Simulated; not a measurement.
# Gold, beta-Sn type under RPBE: ground state and equation of state, part 2 of 2

What does RPBE give for gold in the beta-Sn type structure? We relax it, solve it on a dense k-mesh, then scale the cell to 7 volumes from 88 to 112 % of the relaxed one and try a fit of the equation of state. Spin polarisation is left out. The k-meshes are 13×13×9 for the relaxation; 19×19×18 for the dense run; 13×13×12 for the volumes.

DFT, RPBE, plane waves (420 eV) with PAW, scalar-relativistic.

## Step 3: The energy on a finer k-mesh

Contents of input.yaml:

```yaml
crystal:
  lattice:
    - [-3.0742814475, 3.5001348098, 1.3945293113]
    - [3.5001348098, -3.0742814475, 1.3945293113]
    - [2.01535651, 2.01535651, -0.6145780982]
  atoms:
    - { symbol: Au, position: [0.0075260574, 0.9924739426, 0.0] }
    - { symbol: Au, position: [0.7424739426, 0.2575260574, 0.5] }
hamiltonian:
  xc: rpbe
  pseudopotentials:
    kind: paw
    paw:
      Au: "pseudopotentials/Au.paw"
basis:
  ecutwfc: 420
  fft_grid_basis: typed
kpoints:
  mp_grid: { grid: [19, 19, 18], shift: [0, 0, 0] }
magnetization:
  spin_polarized: false
scf:
  occupations: { method: fermi_dirac, width: 0.1 }
output:
  write_density: true
  write_potential: true
  elf: true
  volumetric_format: npy
```

The program printed:

```text
Warning: RAYON_NUM_THREADS=2 ignored (pool sized by the plan → 2); use --threads N
Engine: dft, aarch64-unknown-linux-gnu
Pseudopotentials: kind: paw
Pseudopotential: Au, paw, valence charge 19, recommended cutoff 420 eV (normal), <dir>
Functional definition: RPBE
  parameter kappa = 0.804
  parameter beta = 0.06672455060314922
  exchange = rpbe_x(kappa = kappa, mu = beta*pi^2/3)
  correlation = pbe_c(beta = beta)
Crystal: 2 atoms, lattice volume = 38.675 Å³
Basis set: ecut = 420 eV, 759 PW (Γ)
Bands: 23, of which v1, the nominal top of the filled ones, is band 19 counted from 1 (18 counted from 0)
Symmetry: 4 space group operations
Space group: C2/c (ITA 15), of the structure as read, at distance tolerance 3.4e-5 Å
k-points: 1720 of 6498
Non-local potential: Au, projectors of the file, l = 0: 3, l = 1: 2, l = 2: 2, l = 3: 1
PAW form: soft (Blöchl's): semilocal exchange-correlation on the pseudo side does not see the compensation charge
PAW frozen core: Au, regenerated for the run's functional, and the local potential with it (the file was generated under x = pbe(κ = 0.804, μ = 0.2195149727645171), c = pbe(β = 0.06672455060314922))
PAW one-centre angular grid: Au, 590 points (default); XC on 64 Gauss nodes
Initial density: superposition of atomic densities (neutral atoms: chi_scale 0, normalization atom), corrected by the library's trained network
Initial wavefunctions: pseudopotential atomic-orbital guess
Functional: x = rpbe, c = pbe(β = 0.06672455060314922)
SCF iter   1: F=—  HF=-26326.877171 eV  |F-HF|=—  |Δ(HF+E_count)|=         —  Δρ=3.68e-3  dr2=4.57e-3  ethr=1.77e-3  ⟨swp⟩=4.8  Hψ=148561  notcnv=0
preconditioner: auto → Kerker (q_TF=auto, 2.720 Å⁻¹)  [metal: Δε(μ)=0.005 eV  Ē_g=10.027 eV  σ=0.100 eV  W_gap=0.01  n_scr=14 (ndim 8)  ℏωp=28.0 eV  f_vac=0.000  D(μ)=0.60/eV (n_scr^D=2)]
SCF iter   2: F=—  HF=-26326.877766 eV  |F-HF|=—  |Δ(HF+E_count)|=   5.95e-4  Δρ=1.73e-3  dr2=8.78e-4  ethr=1.20e-5  ⟨swp⟩=2.3  Hψ=70870  notcnv=0
SCF iter   3: F=—  HF=-26326.877848 eV  |F-HF|=—  |Δ(HF+E_count)|=   8.29e-5  Δρ=4.56e-4  dr2=5.50e-5  ethr=2.31e-6  ⟨swp⟩=2.0  Hψ=54892  notcnv=0
SCF iter   4: F=—  HF=-26326.877879 eV  |F-HF|=—  |Δ(HF+E_count)|=   3.09e-5  Δρ=8.13e-5  dr2=2.45e-6  ethr=1.45e-7  ⟨swp⟩=2.3  Hψ=64649  notcnv=0
SCF iter   5: F=—  HF=-26326.877880 eV  |F-HF|=—  |Δ(HF+E_count)|=   6.80e-7  Δρ=2.07e-5  dr2=1.91e-7  ethr=6.45e-9  ⟨swp⟩=2.0  Hψ=56663  notcnv=0
SCF iter   6: F=-26326.877880 eV  HF=-26326.877880 eV  |F-HF|=3.00e-9  |Δ(HF+E_count)|=   5.57e-8  Δρ=5.04e-6  dr2=1.29e-8  ethr=2.63e-10  ⟨swp⟩=2.6  Hψ=88618  notcnv=0
SCF 1 converged in 6 iterations: F = -26326.877880 eV  dr2 = 1.29e-8
SCF converged after 6 iterations
Free energy (F): -26326.877880 eV
Harris-Foulkes:  -26326.877880 eV  (|F-HF|=3.00e-9)
Internal energy: -26326.858157 eV  (E = F + TS)
E sigma→0 (E₀):  -26326.868019 eV
Entropy (-TS):   -0.019723 eV (-9.861 meV/atom)
Fermi energy:    17.430179 eV
--- Per-component energies (eV) ---
  E_band       = -517.843279
  E_kinetic    = 1207.886387
  E_local      = -3864.130453  (includes V_loc(G=0)·N_el)
  E_nonlocal   = 147.333438
  E_hartree    = 1630.942891
  E_xc         = -455.344078
  E_vxc        = -548.584093  (∫ρ·V_xc dr)
  E_paw        = -19441.746417  (= ΣΔE_a)
  E_vpaw       = -722.238337  (= ΣTr[D̂ρ^β])
  E_aug_tail   = 0.002946  (compensation charges beyond the density's cutoff)
  E_ewald      = -5551.708461
  E_core_change = -0.094409  (= ΣΔE_core)
  E_smearing   = -0.019723  (= −TS)
  E_closure    = 0.000000  (closes the sum)
  Σ components = -26326.877880   (vs F -26326.877880, Δ=0.00e0)
--- Band table (eV; the first three rows and the last of 1720) ---
  k-point 0: bands = ["-87.5875", "-87.5784", "-39.1524", "-39.0479", "-38.9970", "-38.9921", "-38.9873", "-38.9770", "8.8513", "11.2433", "11.8097", "12.3183", "13.2855", "13.7903", "14.4287", "14.8697", "15.1910", "15.4024", "15.9374", "17.7976", "20.8814", "28.2915", "32.0586"]
  k-point 1: bands = ["-87.5873", "-87.5784", "-39.1509", "-39.0505", "-39.0005", "-38.9918", "-38.9883", "-38.9769", "8.9214", "11.3074", "11.8202", "12.3348", "13.2641", "13.8218", "14.4161", "14.8147", "15.2206", "15.3911", "15.6908", "18.1130", "20.8634", "27.8625", "32.1590"]
  k-point 2: bands = ["-87.5868", "-87.5783", "-39.1464", "-39.0583", "-39.0106", "-38.9912", "-38.9908", "-38.9766", "9.1279", "11.4881", "11.8552", "12.3796", "13.2051", "13.9172", "14.3766", "14.6860", "15.2061", "15.2769", "15.3636", "18.8070", "20.8109", "26.8434", "32.4503"]
  k-point 1719: bands = ["-87.5795", "-87.5795", "-39.1595", "-39.1595", "-39.0260", "-39.0260", "-38.9769", "-38.9769", "11.1394", "11.1394", "12.4779", "12.4779", "14.2116", "14.2116", "14.9211", "14.9211", "15.7321", "15.7321", "17.0940", "17.0940", "20.0611", "20.0611", "30.6672"]
```

Run time: 27 s. Hardware: 2 threads of Arm Neoverse V2, shared host; peak memory 1.2 GiB.

The maps below are laid out on this run's own conventional cell (a, b, c = 2.853, 9.298, 2.916 Å).

Density in a lattice plane of the grid's cell (edges 9.30 and 2.92 Å, at 0.000 of the third edge), which holds Au.

Values in e/Å³, 6 rows by 12 columns:
```
 7.65  1.76  0.16  0.12  0.08  0.11  0.22  0.18  0.37  1.07  0.32  0.92
 1.07  0.38  0.18  0.22  0.11  0.08  0.12  0.16  1.77  7.65  0.93  0.32
 0.26  0.18  0.19  0.30  0.13  0.06  0.08  0.15  3.73 14.69  1.84  0.20
 1.07  0.38  0.18  0.22  0.11  0.08  0.12  0.16  1.77  7.65  0.93  0.32
 7.65  1.76  0.16  0.12  0.08  0.11  0.22  0.18  0.37  1.07  0.32  0.92
14.71  3.74  0.15  0.08  0.06  0.13  0.30  0.19  0.18  0.25  0.21  1.84
```
Columns run along the first of these edges and rows up along the second, over one cell in 12 and 6 even steps from the bottom left corner. Atoms in the plane (fractional): Au at (0.01, 0.00), Au at (0.74, 0.50).

ELF in the same plane.

Values, 6 rows by 12 columns:
```
0.59 0.42 0.17 0.13 0.09 0.14 0.20 0.17 0.24 0.35 0.23 0.35
0.35 0.24 0.17 0.20 0.14 0.09 0.13 0.17 0.42 0.59 0.35 0.23
0.21 0.19 0.18 0.23 0.16 0.07 0.09 0.17 0.52 0.78 0.44 0.21
0.35 0.24 0.17 0.20 0.14 0.09 0.13 0.17 0.42 0.59 0.35 0.23
0.59 0.42 0.17 0.13 0.09 0.14 0.20 0.17 0.24 0.35 0.23 0.35
0.78 0.52 0.17 0.09 0.07 0.16 0.23 0.18 0.18 0.21 0.21 0.44
```
Columns run along the first of these edges and rows up along the second, over one cell in 12 and 6 even steps from the bottom left corner. Atoms in the plane (fractional): Au at (0.01, 0.00), Au at (0.74, 0.50).

Both are smooth fields of the valence electrons: close to the nuclei they are not physical.

## Step 4: At 88 % of the relaxed volume

Contents of input.yaml:

```yaml
crystal:
  lattice:
    - [-2.9460346347, 3.354123086, 1.3363550867]
    - [3.354123086, -2.9460346347, 1.3363550867]
    - [1.9312838402, 1.9312838402, -0.5889403407]
  atoms:
    - { symbol: Au, position: [0.0075260574, 0.9924739426, 0.0] }
    - { symbol: Au, position: [0.7424739426, 0.2575260574, 0.5] }
hamiltonian:
  xc: rpbe
  pseudopotentials:
    kind: paw
    paw:
      Au: "pseudopotentials/Au.paw"
basis:
  ecutwfc: 420
  fft_grid_basis: typed
kpoints:
  mp_grid: { grid: [13, 13, 12], shift: [0, 0, 0] }
magnetization:
  spin_polarized: false
scf:
  occupations: { method: fermi_dirac, width: 0.1 }
  lower_state_search: "off"
output:
  stress: true
```

The program printed, shortened:

```text
Warning: RAYON_NUM_THREADS=2 ignored (pool sized by the plan → 2); use --threads N
[...]
[... 3 set-up lines as earlier in the session ...]
[...]
Crystal: 2 atoms, lattice volume = 34.034 Å³
Basis set: ecut = 420 eV, 671 PW (Γ)
Bands: 23, of which v1, the nominal top of the filled ones, is band 19 counted from 1 (18 counted from 0)
[... 1 set-up line as earlier in the session ...]
Space group: C2/c (ITA 15), of the structure as read, at distance tolerance 3.2e-5 Å
k-points: 553 of 2028
[...]
SCF iter   1: F=—  HF=-26326.618665 eV  |F-HF|=—  |Δ(HF+E_count)|=         —  Δρ=3.86e-3  dr2=3.61e-3  ethr=1.77e-3  ⟨swp⟩=4.6  Hψ=47732  notcnv=0
[...]
SCF iter   6: F=-26326.619706 eV  HF=-26326.619706 eV  |F-HF|=1.67e-9  |Δ(HF+E_count)|=   2.00e-9  Δρ=4.73e-6  dr2=8.08e-9  ethr=2.63e-10  ⟨swp⟩=4.0  Hψ=42128  notcnv=0
[...]
SCF converged after 6 iterations
Free energy (F): -26326.619706 eV
[...]
E sigma→0 (E₀):  -26326.611027 eV
Entropy (-TS):   -0.017357 eV (-8.679 meV/atom)
Fermi energy:    20.735350 eV
[...]
--- Stress (GPa, compression-positive) ---
       21.008202      -1.406636       0.078271
       -1.406636      21.008202       0.078271
        0.078271       0.078271      20.085724
  P = ⅓ Tr σ = 20.7007 GPa (207.007 kbar)
```

Wall time 7.2 s (2 threads of Arm Neoverse V2, shared host); peak memory 0.55 GiB.

## Step 5: At 92 % of the relaxed volume

Edit input.yaml of step 4 so:

```diff
@@ -2,5 +2,5 @@
   lattice:
-    - [-2.9460346347, 3.354123086, 1.3363550867]
-    - [3.354123086, -2.9460346347, 1.3363550867]
-    - [1.9312838402, 1.9312838402, -0.5889403407]
+    - [-2.9900117845, 3.4041920063, 1.356303626]
+    - [3.4041920063, -2.9900117845, 1.356303626]
+    - [1.9601132225, 1.9601132225, -0.5977317912]
   atoms:
@@ -26 +26,5 @@
   stress: true
+  write_density: true
+  write_potential: true
+  elf: true
+  volumetric_format: npy
```

The program printed, shortened:

```text
Warning: RAYON_NUM_THREADS=2 ignored (pool sized by the plan → 2); use --threads N
[...]
[... 3 set-up lines as earlier in the session ...]
[...]
Crystal: 2 atoms, lattice volume = 35.581 Å³
Basis set: ecut = 420 eV, 715 PW (Γ)
Bands: 23, of which v1, the nominal top of the filled ones, is band 19 counted from 1 (18 counted from 0)
[... 1 set-up line as earlier in the session ...]
Space group: C2/c (ITA 15), of the structure as read, at distance tolerance 3.3e-5 Å
k-points: 553 of 2028
[...]
SCF iter   1: F=—  HF=-26326.773676 eV  |F-HF|=—  |Δ(HF+E_count)|=         —  Δρ=3.85e-3  dr2=4.01e-3  ethr=1.77e-3  ⟨swp⟩=4.7  Hψ=47881  notcnv=0
[...]
SCF iter   6: F=-26326.774622 eV  HF=-26326.774622 eV  |F-HF|=1.79e-9  |Δ(HF+E_count)|=   1.23e-8  Δρ=4.74e-6  dr2=8.59e-9  ethr=2.63e-10  ⟨swp⟩=7.4  Hψ=72675  notcnv=0
[...]
SCF converged after 6 iterations
Free energy (F): -26326.774622 eV
[...]
E sigma→0 (E₀):  -26326.765746 eV
Entropy (-TS):   -0.017754 eV (-8.877 meV/atom)
Fermi energy:    19.535111 eV
[...]
--- Stress (GPa, compression-positive) ---
       11.884809      -1.164389       0.143884
       -1.164389      11.884809       0.143884
        0.143884       0.143884      11.618928
  P = ⅓ Tr σ = 11.7962 GPa (117.962 kbar)
--- Band table (eV; the first three rows and the last of 553) ---
  k-point 0: bands = ["-85.7677", "-85.7535", "-37.3698", "-37.2253", "-37.1549", "-37.1498", "-37.1393", "-37.1289", "10.1476", "12.6457", "13.2981", "13.8802", "14.9815", "15.5649", "16.2969", "16.8052", "17.1906", "17.4362", "18.0537", "19.6046", "23.4607", "30.7047", "34.7985"]
[...]
```

It took 11 s on 2 threads of Arm Neoverse V2, shared host; peak memory 0.58 GiB.

## Step 6: At 96 % of the relaxed volume

Edit input.yaml of step 5 so:

```diff
@@ -2,5 +2,5 @@
   lattice:
-    - [-2.9900117845, 3.4041920063, 1.356303626]
-    - [3.4041920063, -2.9900117845, 1.356303626]
-    - [1.9601132225, 1.9601132225, -0.5977317912]
+    - [-3.0327320103, 3.4528298919, 1.3756820102]
+    - [3.4528298919, -3.0327320103, 1.3756820102]
+    - [1.9881186236, 1.9881186236, -0.6062719706]
   atoms:
```

The program printed, shortened:

```text
Warning: RAYON_NUM_THREADS=2 ignored (pool sized by the plan → 2); use --threads N
[...]
[... 3 set-up lines as earlier in the session ...]
[...]
Crystal: 2 atoms, lattice volume = 37.128 Å³
Basis set: ecut = 420 eV, 727 PW (Γ)
Bands: 23, of which v1, the nominal top of the filled ones, is band 19 counted from 1 (18 counted from 0)
[... 2 set-up lines as earlier in the session ...]
k-points: 553 of 2028
[...]
SCF iter   1: F=—  HF=-26326.853631 eV  |F-HF|=—  |Δ(HF+E_count)|=         —  Δρ=3.78e-3  dr2=4.29e-3  ethr=1.77e-3  ⟨swp⟩=4.7  Hψ=47813  notcnv=0
[...]
SCF iter   6: F=-26326.854449 eV  HF=-26326.854449 eV  |F-HF|=2.36e-9  |Δ(HF+E_count)|=   2.79e-8  Δρ=4.77e-6  dr2=9.43e-9  ethr=2.63e-10  ⟨swp⟩=7.5  Hψ=73448  notcnv=0
[...]
SCF converged after 6 iterations
Free energy (F): -26326.854449 eV
[...]
E sigma→0 (E₀):  -26326.845268 eV
Entropy (-TS):   -0.018362 eV (-9.181 meV/atom)
Fermi energy:    18.441532 eV
[...]
--- Stress (GPa, compression-positive) ---
        4.971290      -0.957126       0.190864
       -0.957126       4.971290       0.190864
        0.190864       0.190864       5.209546
  P = ⅓ Tr σ = 5.0507 GPa (50.507 kbar)
--- Band table (eV; the first three rows and the last of 553) ---
  k-point 0: bands = ["-86.7182", "-86.7069", "-38.2985", "-38.1784", "-38.1187", "-38.1116", "-38.1040", "-38.0939", "9.4701", "11.9151", "12.5235", "13.0670", "14.0980", "14.6396", "15.3237", "15.7967", "16.1464", "16.3739", "16.9482", "18.6610", "22.1146", "29.4503", "33.3740"]
[...]
```

Run time: 11 s. Hardware: 2 threads of Arm Neoverse V2, shared host; peak memory 0.59 GiB.

## Step 7: At 100 % of the relaxed volume

Edit input.yaml of step 6 so:

```diff
@@ -2,5 +2,5 @@
   lattice:
-    - [-3.0327320103, 3.4528298919, 1.3756820102]
-    - [3.4528298919, -3.0327320103, 1.3756820102]
-    - [1.9881186236, 1.9881186236, -0.6062719706]
+    - [-3.0742814475, 3.5001348098, 1.3945293113]
+    - [3.5001348098, -3.0742814475, 1.3945293113]
+    - [2.01535651, 2.01535651, -0.6145780982]
   atoms:
```

The program printed, shortened:

```text
Warning: RAYON_NUM_THREADS=2 ignored (pool sized by the plan → 2); use --threads N
[...]
[... 3 set-up lines as earlier in the session ...]
[...]
Crystal: 2 atoms, lattice volume = 38.675 Å³
Basis set: ecut = 420 eV, 759 PW (Γ)
Bands: 23, of which v1, the nominal top of the filled ones, is band 19 counted from 1 (18 counted from 0)
[... 2 set-up lines as earlier in the session ...]
k-points: 553 of 2028
[...]
SCF iter   1: F=—  HF=-26326.876767 eV  |F-HF|=—  |Δ(HF+E_count)|=         —  Δρ=3.69e-3  dr2=4.50e-3  ethr=1.77e-3  ⟨swp⟩=4.7  Hψ=47833  notcnv=0
[...]
SCF iter   6: F=-26326.877486 eV  HF=-26326.877486 eV  |F-HF|=3.15e-9  |Δ(HF+E_count)|=   4.98e-8  Δρ=4.76e-6  dr2=1.02e-8  ethr=2.63e-10  ⟨swp⟩=7.7  Hψ=74461  notcnv=0
[...]
SCF converged after 6 iterations
Free energy (F): -26326.877486 eV
[...]
E sigma→0 (E₀):  -26326.867976 eV
Entropy (-TS):   -0.019019 eV (-9.509 meV/atom)
Fermi energy:    17.441317 eV
[...]
--- Stress (GPa, compression-positive) ---
       -0.247104      -0.769527       0.222117
       -0.769527      -0.247104       0.222117
        0.222117       0.222117       0.376191
  P = ⅓ Tr σ = -0.0393 GPa (-0.393 kbar)
--- Band table (eV; the first three rows and the last of 553) ---
  k-point 0: bands = ["-87.5890", "-87.5799", "-39.1523", "-39.0517", "-39.0009", "-38.9925", "-38.9872", "-38.9775", "8.8510", "11.2409", "11.8092", "12.3175", "13.2845", "13.7887", "14.4294", "14.8705", "15.1890", "15.4004", "15.9359", "17.7982", "20.8815", "28.2916", "32.0580"]
[...]
```

Run time: 11 s. Hardware: 2 threads of Arm Neoverse V2, shared host; peak memory 0.6 GiB.

## Step 8: At 104 % of the relaxed volume

Edit input.yaml of step 7 so:

```diff
@@ -2,5 +2,5 @@
   lattice:
-    - [-3.0742814475, 3.5001348098, 1.3945293113]
-    - [3.5001348098, -3.0742814475, 1.3945293113]
-    - [2.01535651, 2.01535651, -0.6145780982]
+    - [-3.1147371585, 3.5461944972, 1.4128804857]
+    - [3.5461944972, -3.1147371585, 1.4128804857]
+    - [2.0418774002, 2.0418774002, -0.6226655796]
   atoms:
@@ -26,5 +26 @@
   stress: true
-  write_density: true
-  write_potential: true
-  elf: true
-  volumetric_format: npy
```

The program printed, shortened:

```text
Warning: RAYON_NUM_THREADS=2 ignored (pool sized by the plan → 2); use --threads N
[...]
[... 3 set-up lines as earlier in the session ...]
[...]
Crystal: 2 atoms, lattice volume = 40.222 Å³
Basis set: ecut = 420 eV, 783 PW (Γ)
Bands: 23, of which v1, the nominal top of the filled ones, is band 19 counted from 1 (18 counted from 0)
[... 2 set-up lines as earlier in the session ...]
k-points: 553 of 2028
[...]
SCF iter   1: F=—  HF=-26326.857149 eV  |F-HF|=—  |Δ(HF+E_count)|=         —  Δρ=3.59e-3  dr2=4.67e-3  ethr=1.77e-3  ⟨swp⟩=4.8  Hψ=47850  notcnv=0
[...]
SCF iter   6: F=-26326.857755 eV  HF=-26326.857755 eV  |F-HF|=4.10e-9  |Δ(HF+E_count)|=   7.14e-8  Δρ=4.93e-6  dr2=1.21e-8  ethr=2.63e-10  ⟨swp⟩=4.1  Hψ=42355  notcnv=0
[...]
SCF converged after 6 iterations
Free energy (F): -26326.857755 eV
[...]
E sigma→0 (E₀):  -26326.847948 eV
Entropy (-TS):   -0.019614 eV (-9.807 meV/atom)
Fermi energy:    16.521798 eV
[...]
--- Stress (GPa, compression-positive) ---
       -4.167685      -0.594337       0.239737
       -0.594337      -4.167685       0.239737
        0.239737       0.239737      -3.257651
  P = ⅓ Tr σ = -3.8643 GPa (-38.643 kbar)
```

Wall time 7.8 s (2 threads of Arm Neoverse V2, shared host); peak memory 0.6 GiB.

## Step 9: At 108 % of the relaxed volume

Edit input.yaml of step 8 so:

```diff
@@ -2,5 +2,5 @@
   lattice:
-    - [-3.1147371585, 3.5461944972, 1.4128804857]
-    - [3.5461944972, -3.1147371585, 1.4128804857]
-    - [2.0418774002, 2.0418774002, -0.6226655796]
+    - [-3.1541683971, 3.5910878009, 1.4307669476]
+    - [3.5910878009, -3.1541683971, 1.4307669476]
+    - [2.0677266937, 2.0677266937, -0.6305482592]
   atoms:
```

The program printed, shortened:

```text
Warning: RAYON_NUM_THREADS=2 ignored (pool sized by the plan → 2); use --threads N
[...]
[... 3 set-up lines as earlier in the session ...]
[...]
Crystal: 2 atoms, lattice volume = 41.769 Å³
Basis set: ecut = 420 eV, 791 PW (Γ)
Bands: 23, of which v1, the nominal top of the filled ones, is band 19 counted from 1 (18 counted from 0)
[... 1 set-up line as earlier in the session ...]
Space group: C2/c (ITA 15), of the structure as read, at distance tolerance 3.5e-5 Å
k-points: 553 of 2028
[...]
SCF iter   1: F=—  HF=-26326.805512 eV  |F-HF|=—  |Δ(HF+E_count)|=         —  Δρ=3.50e-3  dr2=4.85e-3  ethr=1.77e-3  ⟨swp⟩=4.9  Hψ=47846  notcnv=0
[...]
SCF iter   6: F=-26326.805984 eV  HF=-26326.805984 eV  |F-HF|=5.36e-9  |Δ(HF+E_count)|=   9.68e-8  Δρ=5.25e-6  dr2=1.53e-8  ethr=2.63e-10  ⟨swp⟩=4.2  Hψ=42438  notcnv=0
[...]
SCF converged after 6 iterations
Free energy (F): -26326.805984 eV
[...]
E sigma→0 (E₀):  -26326.795901 eV
Entropy (-TS):   -0.020167 eV (-10.083 meV/atom)
Fermi energy:    15.672872 eV
[...]
--- Stress (GPa, compression-positive) ---
       -7.093251      -0.442685       0.249569
       -0.442685      -7.093251       0.249569
        0.249569       0.249569      -5.969183
  P = ⅓ Tr σ = -6.7186 GPa (-67.186 kbar)
```

It took 8 s on 2 threads of Arm Neoverse V2, shared host; peak memory 0.61 GiB.

## Step 10: At 112 % of the relaxed volume

Edit input.yaml of step 9 so:

```diff
@@ -2,5 +2,5 @@
   lattice:
-    - [-3.1541683971, 3.5910878009, 1.4307669476]
-    - [3.5910878009, -3.1541683971, 1.4307669476]
-    - [2.0677266937, 2.0677266937, -0.6305482592]
+    - [-3.1926376567, 3.6348858711, 1.4482170448]
+    - [3.6348858711, -3.1926376567, 1.4482170448]
+    - [2.0929453583, 2.0929453583, -0.63823863]
   atoms:
```

The program printed, shortened:

```text
Warning: RAYON_NUM_THREADS=2 ignored (pool sized by the plan → 2); use --threads N
[...]
[... 3 set-up lines as earlier in the session ...]
[...]
Crystal: 2 atoms, lattice volume = 43.316 Å³
Basis set: ecut = 420 eV, 823 PW (Γ)
Bands: 23, of which v1, the nominal top of the filled ones, is band 19 counted from 1 (18 counted from 0)
[... 2 set-up lines as earlier in the session ...]
k-points: 553 of 2028
[...]
SCF iter   1: F=—  HF=-26326.730113 eV  |F-HF|=—  |Δ(HF+E_count)|=         —  Δρ=3.44e-3  dr2=5.09e-3  ethr=1.77e-3  ⟨swp⟩=5.0  Hψ=47916  notcnv=0
[...]
SCF iter   6: F=-26326.730420 eV  HF=-26326.730420 eV  |F-HF|=7.23e-9  |Δ(HF+E_count)|=   1.30e-7  Δρ=5.84e-6  dr2=2.08e-8  ethr=2.63e-10  ⟨swp⟩=4.2  Hψ=42575  notcnv=0
[...]
SCF converged after 6 iterations
Free energy (F): -26326.730420 eV
[...]
E sigma→0 (E₀):  -26326.720112 eV
Entropy (-TS):   -0.020616 eV (-10.308 meV/atom)
Fermi energy:    14.886110 eV
[...]
--- Stress (GPa, compression-positive) ---
       -9.255346      -0.321573       0.256219
       -0.321573      -9.255346       0.256219
        0.256219       0.256219      -7.967980
  P = ⅓ Tr σ = -8.8262 GPa (-88.262 kbar)
```

Run time: 9.1 s. Hardware: 2 threads of Arm Neoverse V2, shared host; peak memory 0.62 GiB.

## Step 11: The equation of state

All volumes keep the relaxed shape and fractional coordinates.

| V (Å³/atom) | E − E₀ (meV/atom) | P from the stress (GPa) | P from the fit (GPa) |
| --- | --- | --- | --- |
| 17.017 | 128.5 | 20.70 | 20.70 |
| 17.791 | 51.1 | 11.80 | 11.77 |
| 18.564 | 11.4 | 5.05 | 5.02 |
| 19.338 | 0.0 | -0.04 | -0.07 |
| 20.111 | 10.0 | -3.86 | -3.89 |
| 20.885 | 36.0 | -6.72 | -6.74 |
| 21.658 | 73.9 | -8.83 | -8.84 |

Fit (Birch-Murnaghan, third order): V₀ = 19.325 Å³/atom, B₀ = 110 GPa, B₀′ = 6.1, largest residual 0.01 meV/atom.

## Step 12: What came out

What follows sums up all 2 parts.

```
                      quantity                                  value
space group (spins left aside)                          Cmcm (No. 63)
             conventional cell  a = 2.853 Å, b = 9.298 Å, c = 2.916 Å
                        volume                         19.338 Å³/atom
             shortest distance                                2.853 Å
               gap on the mesh           none (levels filled in part)
               relative to fcc                           +44 meV/atom
                   V₀, B₀, B₀′           19.325 Å³/atom, 110 GPa, 6.1
```

The relaxation enlarged the cell by 8.6 % in volume. The cell has left its prototype: it ends as Cmcm. What follows belongs to that structure, not to the type named at the start. The mesh has less symmetry than the lattice, which may have let the distortion in. Against the reference form of gold (fcc, computed apart with the same settings) it stands 44 meV/atom higher. Levels at the Fermi energy are filled in part, as in a metal. B₀ comes out at 110 GPa; letting shape and positions relax at each volume could only lower it.
